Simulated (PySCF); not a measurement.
# BH2Br− (SMILES [BH2-]Br): UCAM-B3LYP/6-31G(d,p) (spherical functions)

What is the vertical doublet–quartet gap of BH2Br− at UCAM-B3LYP/6-31G** (spherical functions)? 

The results are computed with PySCF 2.14.0.

## Step 1: Starting point

BH2Br−: 4 atoms, total charge -1, spin state doublet. As SMILES, `[BH2-]Br`. The shape is that of a GFN2-xTB optimisation.

Bond lengths: B1–Br2 2.076 Å, B1–H3 1.213 Å, B1–H4 1.213 Å. Angles: Br2–B1–H3 109.1°, Br2–B1–H4 109.1°, H3–B1–H4 115.9°.

## Step 2: The energy at UCAM-B3LYP/6-31G(d,p) (spherical functions)

Contents of input.xyz:

```xyz
4
BBrH2
B     -0.380570     0.148840     0.001750
Br     1.540060     0.580870     0.661540
H     -0.770230    -0.861690     0.547550
H     -0.389260     0.131980    -1.210840
```

Contents of run.py:

```python
from pyscf import gto, dft

mol = gto.M(
    atom='input.xyz',
    charge=-1,
    spin=1,
    basis='6-31g**',
    verbose=4,
    max_memory=1860,
)

mf = dft.UKS(mol)
mf.xc = 'cam-b3lyp'
mf.grids.level = 4
mf.conv_tol = 1e-10
mf.kernel()
if not mf.converged:
    mf = mf.newton().run(mf.mo_coeff, mf.mo_occ)

e_final = mf.e_tot
print('E(%s) = %.9f' % ('CAM-B3LYP', e_final))
```

Launch:

```
$ OMP_NUM_THREADS=1 python run.py
```

Standard output:

```text
PySCF version 2.14.0

[INPUT] num. atoms = 4
[INPUT] num. electrons = 43
[INPUT] charge = -1
[INPUT] spin (= nelec alpha-beta = 2S) = 1
[INPUT] symmetry False subgroup None
[INPUT] Mole.unit = angstrom
[INPUT] Symbol           X                Y                Z      unit          X                Y                Z       unit  Magmom
[INPUT]  1 B     -0.380570000000   0.148840000000   0.001750000000 AA   -0.719173071226   0.281266836380   0.003307020718 Bohr   0.0
[INPUT]  2 Br     1.540060000000   0.580870000000   0.661540000000 AA    2.910291615398   1.097685213976   1.250129420445 Bohr   0.0
[INPUT]  3 H     -0.770230000000  -0.861690000000   0.547550000000 AA   -1.455523752924  -1.628358104276   1.034719539506 Bohr   0.0
[INPUT]  4 H     -0.389260000000   0.131980000000  -1.210840000000 AA   -0.735594791248   0.249406053920  -2.288155980668 Bohr   0.0

nuclear repulsion = 62.8125593584501
number of shells = 24
number of NR pGTOs = 136
number of NR cGTOs = 56
basis = 6-31g**
ecp = {}

[... 34 lines left out ...]
WARN: HOMO -0.10713639532625 >= LUMO -0.107136395326245
[... 50 lines left out ...]
converged SCF energy = -2600.0043606859  <S^2> = 0.75207412  2S+1 = 2.002073
E(CAM-B3LYP) = -2600.004360686
```

Run time: 13 s. Hardware: 1 thread of Intel Xeon Platinum 8488C (Sapphire Rapids), shared host; peak memory 0.3 GiB.

## Step 3: The quartet, same level

Contents of mol.xyz:

```xyz
4

B     -0.380570     0.148840     0.001750
Br     1.540060     0.580870     0.661540
H     -0.770230    -0.861690     0.547550
H     -0.389260     0.131980    -1.210840
```

Contents of job.py:

```python
from pyscf import gto, dft

system = gto.Mole()
system.atom = 'mol.xyz'
system.charge = -1
system.max_memory = 1860
system.verbose = 4
system.spin = 3
system.basis = '6-31g**'
system.build()

mf = dft.UKS(system)
mf.xc = 'cam-b3lyp'
mf.conv_tol = 1e-10
mf.grids.level = 4
mf.kernel()
if not mf.converged:
    mf = mf.newton().run(mf.mo_coeff, mf.mo_occ)

etot = mf.e_tot
print('Final energy', etot)
```

Launch:

```
$ OMP_NUM_THREADS=1 python job.py
```

Standard output:

```text
PySCF version 2.14.0

[INPUT] num. atoms = 4
[INPUT] num. electrons = 43
[INPUT] charge = -1
[INPUT] spin (= nelec alpha-beta = 2S) = 3
[INPUT] symmetry False subgroup None
[INPUT] Mole.unit = angstrom
[INPUT] Symbol           X                Y                Z      unit          X                Y                Z       unit  Magmom
[INPUT]  1 B     -0.380570000000   0.148840000000   0.001750000000 AA   -0.719173071226   0.281266836380   0.003307020718 Bohr   0.0
[INPUT]  2 Br     1.540060000000   0.580870000000   0.661540000000 AA    2.910291615398   1.097685213976   1.250129420445 Bohr   0.0
[INPUT]  3 H     -0.770230000000  -0.861690000000   0.547550000000 AA   -1.455523752924  -1.628358104276   1.034719539506 Bohr   0.0
[INPUT]  4 H     -0.389260000000   0.131980000000  -1.210840000000 AA   -0.735594791248   0.249406053920  -2.288155980668 Bohr   0.0

nuclear repulsion = 62.8125593584501
number of shells = 24
number of NR pGTOs = 136
number of NR cGTOs = 56
basis = 6-31g**
ecp = {}

[... 34 lines left out ...]
[... the frontier-level lines of each cycle are left out ...]
[... 5 lines left out ...]
[... 5 lines left out ...]
[... 5 lines left out ...]
[... 5 lines left out ...]
[... 5 lines left out ...]
[... 5 lines left out ...]
[... 5 lines left out ...]
[... 5 lines left out ...]

cycle= 9 E= -2599.73760236023  delta_E= -9.29e-07  |g|= 7.32e-05  |ddm|= 0.00496


cycle= 10 E= -2599.73760237721  delta_E= -1.7e-08  |g|= 2.27e-05  |ddm|= 0.00105


cycle= 11 E= -2599.73760237939  delta_E= -2.18e-09  |g|= 6.63e-06  |ddm|= 0.000578


cycle= 12 E= -2599.73760237962  delta_E= -2.32e-10  |g|= 2.48e-06  |ddm|= 0.00027


cycle= 13 E= -2599.73760237966  delta_E= -3.18e-11  |g|= 1.11e-06  |ddm|= 0.000118


Extra cycle  E= -2599.73760237966  delta_E= -8.19e-12  |g|= 8.13e-07  |ddm|= 1.62e-05
converged SCF energy = -2599.73760237966  <S^2> = 3.7555777  2S+1 = 4.0027879
Final energy -2599.737602379664
```

It took 13 s on 1 thread of Intel Xeon Platinum 8488C (Sapphire Rapids), shared host; peak memory 0.3 GiB.

## Step 4: Summary of results

Level: UCAM-B3LYP/6-31G** (spherical functions).

| quantity | value |
| --- | --- |
| doublet: total energy | -2600.00436 Eh |
| doublet: HOMO energy (highest over α and β) | 0.38 eV |
| doublet: LUMO energy (lowest over α and β) | 7.10 eV |
| doublet: ⟨S²⟩ | 0.752 |
| quartet: total energy | -2599.73760 Eh |
| quartet: HOMO energy (highest over α and β) | 4.19 eV |
| quartet: ⟨S²⟩ | 3.756 |
| vertical energy of the quartet above the doublet | 7.259 eV |

**Reading.** At this shape the quartet lies 7.26 eV (167 kcal/mol) above the doublet. For an anion a state so high probably lies above electron detachment. Mulliken charges (doublet) run from -0.54 on Br2 to -0.14 on B1. The HOMO (doublet) lies at positive energy, 0.38 eV; only total energies tell whether the electron is bound. The HOMO (quartet) lies at positive energy, 4.19 eV; only total energies tell whether the electron is bound.
